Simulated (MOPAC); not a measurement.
Settings test, MOPAC on InGaAs2

Simulated with MOPAC 23.2.5. This is a test of settings. The cell was built from a prototype and was relaxed with r2SCAN in plane waves (unnamed code). It may be hypothetical. All runs are without spin polarisation.

It is trigonal, R3m (No. 160); a = 4.166 Å, c = 20.455 Å in the conventional setting, 25.62 Å³ an atom. Ga has 4 As at 2.45–2.52 Å; In has 4 As at 2.59–2.64 Å; As has 3 Ga at 2.52 Å and 1 In at 2.64 Å; As has 1 Ga at 2.45 Å and 3 In at 2.59 Å.

The base run uses PM7 on a cluster of 108 atoms.

```
PM7 1SCF GRADIENTS AUX(PRECISION=6) THREADS=1
crystal as a cluster of 3x3x1 conventional cells

Ga 4.165688 1 2.405061 1 -6.820595 1
In 2.082844 1 1.202531 1 -3.419152 1
As 2.082844 1 1.202531 1 -6.061424 1
As 2.082844 1 1.202531 1 -16.085514 1
Ga 2.082844 1 6.012653 1 -6.820595 1
In -0.000000 1 4.810122 1 -3.419152 1
As -0.000000 1 4.810122 1 -6.061424 1
As -0.000000 1 4.810122 1 -16.085514 1
Ga 2.082844 1 3.607592 1 -0.002346 1
In -0.000000 1 2.405061 1 -17.055651 1
As -0.000000 1 2.405061 1 -19.697924 1
As -0.000000 1 2.405061 1 -9.267264 1
Ga 2.082844 1 1.202531 1 -13.638845 1
In 0.000000 1 0.000000 1 -10.237402 1
As 0.000000 1 0.000000 1 -12.879674 1
As -0.000000 1 0.000000 1 -2.449015 1
Ga -0.000000 1 9.620244 1 -6.820595 1
In -2.082844 1 8.417714 1 -3.419152 1
As -2.082844 1 8.417714 1 -6.061424 1
As -2.082844 1 8.417714 1 -16.085514 1
Ga -0.000000 1 7.215183 1 -0.002346 1
In -2.082844 1 6.012653 1 -17.055651 1
[... 73 lines left out ...]
As 6.248532 1 6.012653 1 -9.267264 1
Ga 8.331376 1 4.810122 1 -13.638845 1
In 6.248532 1 3.607592 1 -10.237402 1
As 6.248532 1 3.607592 1 -12.879674 1
As 6.248532 1 3.607592 1 -2.449015 1
Ga 0.000000 1 0.000000 1 -0.002346 1
In 4.165688 1 9.620244 1 -17.055651 1
As 4.165688 1 9.620244 1 -19.697924 1
As 4.165688 1 9.620244 1 -9.267264 1
Ga 6.248532 1 8.417714 1 -13.638845 1
In 4.165688 1 7.215183 1 -10.237402 1
As 4.165688 1 7.215183 1 -12.879674 1
As 4.165688 1 7.215183 1 -2.449015 1
Tv -6.248532 1 10.822775 1 0.000000 1
Tv 12.497064 1 0.000000 1 0.000000 1
Tv 0.000000 1 0.000000 1 -20.454749 1
```

Command: `mopac run.mop`. It took 32 s on 1 thread of Arm Neoverse V1, with other jobs on the host, peak memory 0.12 GiB.

It converged with a gap of 5.50 eV. MOPAC's gap is a Hartree-Fock orbital gap, usually far wider than a measured one, and its energy is the heat of formation.

Each further run moved one setting: method (Hamiltonian); CHARGE (charge of the cell); cluster (size of the cluster in conventional cells). Changes are from the base run, which isn't itself converged in every setting; energies of another Hamiltonian, functional, basis or charge aren't compared.

```csv
setting,how it ended,gap change (eV),energy change (meV/atom),time (s)
method = PM6-D3H4,converged,-2.82,–,88
method = MNDOD,refused,–,–,0.05
method = PM6-ORG,refused,–,–,0.05
method = PM3,converged,-0.87,–,17
CHARGE = 2 (poor on purpose),refused,–,–,0.04
cluster = 1x1x1 (poor on purpose),refused,–,–,0.04
```

With method = MNDOD nothing was computed: the Hamiltonian has no parameters for an element here. With method = PM6-ORG nothing was computed: the Hamiltonian has no parameters for an element here. With CHARGE = 2 nothing was computed: the program refuses a charged unit cell. With cluster = 1x1x1 nothing was computed: the program stopped at its input check.

The end of the log, shortened, for method = MNDOD:

```
 DATA ARE NOT AVAILABLE FOR ELEMENT NO. 31
 DATA ARE NOT AVAILABLE FOR ELEMENT NO. 33
 DATA ARE NOT AVAILABLE FOR ELEMENT NO. 49
          SOME ELEMENTS HAVE BEEN SPECIFIED FOR WHICH
          NO PARAMETERS ARE AVAILABLE.  CALCULATION STOPPED.
          Parameters for some elements are missing
           Empirical Formula: Ga27 In27 As54  =   108 atoms
 *     Error and normal termination messages reported in this calculation     *
 * Parameters for some elements are missing                                   *
 * JOB ENDED NORMALLY                                                         *
 TOTAL JOB TIME:             0.01 SECONDS
 == MOPAC DONE ==
```

No spin-orbit coupling is included; it can move band edges with weight on the heavy atoms by tenths of an eV.
